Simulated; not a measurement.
A first try at a rigid torsion scan of BH₃OTe, SMILES OB[TeH], using the DFT code, driven from Python.

The cells in order, each with its output:

In [1]:
```python
import dft as az
from ase import Atoms

BASIS = "def2-SVP"
XC = "r2SCAN"
VDW = "d3bj"
FMAX = 0.02

atoms = Atoms(["O", "B", "Te", "H", "H", "H"], positions=[
    (-1.0833, -0.8224, -0.5673),
    (0.1486, -0.0966, -0.4603),
    (0.4756, 1.3064, 1.2027),
    (-1.6113, -0.1616, -1.1377),
    (1.0071, -0.3013, -1.2696),
    (1.1054, 0.0115, 2.1859),
])
```

In [2]:
```python
# relax first, so that the scan starts from a minimum
first = (
    az.Crystal.molecule_from_ase(atoms).calculation()
    .basis(gaussian=BASIS)
    .functional(XC, dispersion=VDW)
    .relax(force_tolerance=FMAX, max_steps=30)
)
atoms.positions = first.run().report["positions_ang"]
```
```text
DeckWarning: the engine holds no damping parameters fitted to this dispersion correction and functional, so the run takes those fitted to r2scan beside the three-body term, which d3bj leaves out (hamiltonian.dispersion, under Limitations)
```

In [3]:
```python
start = atoms.get_dihedral(2, 1, 0, 3)
energies = {}
for turn in range(0, 360, 30):
    turned = atoms.copy()
    turned.set_dihedral(2, 1, 0, 3, start + turn, indices=[0, 3])
    model = az.Crystal.molecule_from_ase(turned).calculation()
    model = model.basis(gaussian=BASIS)
    model = model.functional(XC, dispersion=VDW)
    energies[round((start + turn) % 360)] = model.run().report["energy"]
floor = min(energies.values())
print("dihedral Te2-B1-O0-H3 (deg)   E - E(min) (kcal/mol)")
for angle, e in sorted(energies.items()):
    print(f"{angle:8d} {23.060548 * (e - floor):14.3f}  " + "#" * int(30 * (e - floor) / max(max(energies.values()) - floor, 1e-9)))
```
```text
Traceback (most recent call last):
  File "<cell 3>", line 9, in <module>
    energies[round((start + turn) % 360)] = model.run().report["energy"]
                                            ~~~~~~~~~~~~~~~~~~^^^^^^^^^^
KeyError: 'energy'
```

Why does it end like this?

The fault: the report has no such key (the free energy stands under free_energy_ev). Mended:

```diff
--- before
+++ after
@@
     .functional(XC, dispersion=VDW)
-    .relax(force_tolerance=FMAX, max_steps=30)
+    .relax(force_tolerance=FMAX, max_steps=80)
 )
@@
     model = model.functional(XC, dispersion=VDW)
-    energies[round((start + turn) % 360)] = model.run().report["energy"]
+    energies[round((start + turn) % 360)] = model.run().report["free_energy_ev"]
 floor = min(energies.values())
```

The cells in order, each with its output:

(earlier cells as before)

**Cell 2**
```python
# relax first, so that the scan starts from a minimum
first = (
    az.Crystal.molecule_from_ase(atoms).calculation()
    .basis(gaussian=BASIS)
    .functional(XC, dispersion=VDW)
    .relax(force_tolerance=FMAX, max_steps=80)
)
atoms.positions = first.run().report["positions_ang"]
```
Output:
```text
DeckWarning: the engine holds no damping parameters fitted to this dispersion correction and functional, so the run takes those fitted to r2scan beside the three-body term, which d3bj leaves out (hamiltonian.dispersion, under Limitations)
```

**Cell 3**
```python
start = atoms.get_dihedral(2, 1, 0, 3)
energies = {}
for turn in range(0, 360, 30):
    turned = atoms.copy()
    turned.set_dihedral(2, 1, 0, 3, start + turn, indices=[0, 3])
    model = az.Crystal.molecule_from_ase(turned).calculation()
    model = model.basis(gaussian=BASIS)
    model = model.functional(XC, dispersion=VDW)
    energies[round((start + turn) % 360)] = model.run().report["free_energy_ev"]
floor = min(energies.values())
print("dihedral Te2-B1-O0-H3 (deg)   E - E(min) (kcal/mol)")
for angle, e in sorted(energies.items()):
    print(f"{angle:8d} {23.060548 * (e - floor):14.3f}  " + "#" * int(30 * (e - floor) / max(max(energies.values()) - floor, 1e-9)))
```
Output:
```text
dihedral Te2-B1-O0-H3 (deg)   E - E(min) (kcal/mol)
      30          2.527  ######
      60          8.043  #####################
      90         11.039  ##############################
     120          8.132  ######################
     150          2.842  #######
     180          0.397  #
     210          2.783  #######
     240          8.062  #####################
     270         11.035  #############################
     300          8.109  ######################
     330          2.585  #######
     360          0.000
```

Notes:
- Warnings are shown shortened and without file and line.
- The scan is rigid and the energies are electronic, in a modest basis. With rigid groups the curve can differ much from the relaxed path, the start wasn't checked as a minimum of this torsion, and equivalent turns needn't return to the same energy.
- def2 sets replace the cores of elements past krypton by effective core potentials.
- A dispersion term here runs with damping parameters fitted for another variant or functional.
- The whole script took 94 s on 1 thread of Arm Neoverse V1, with other jobs on the host, peak memory 0.21 GiB.
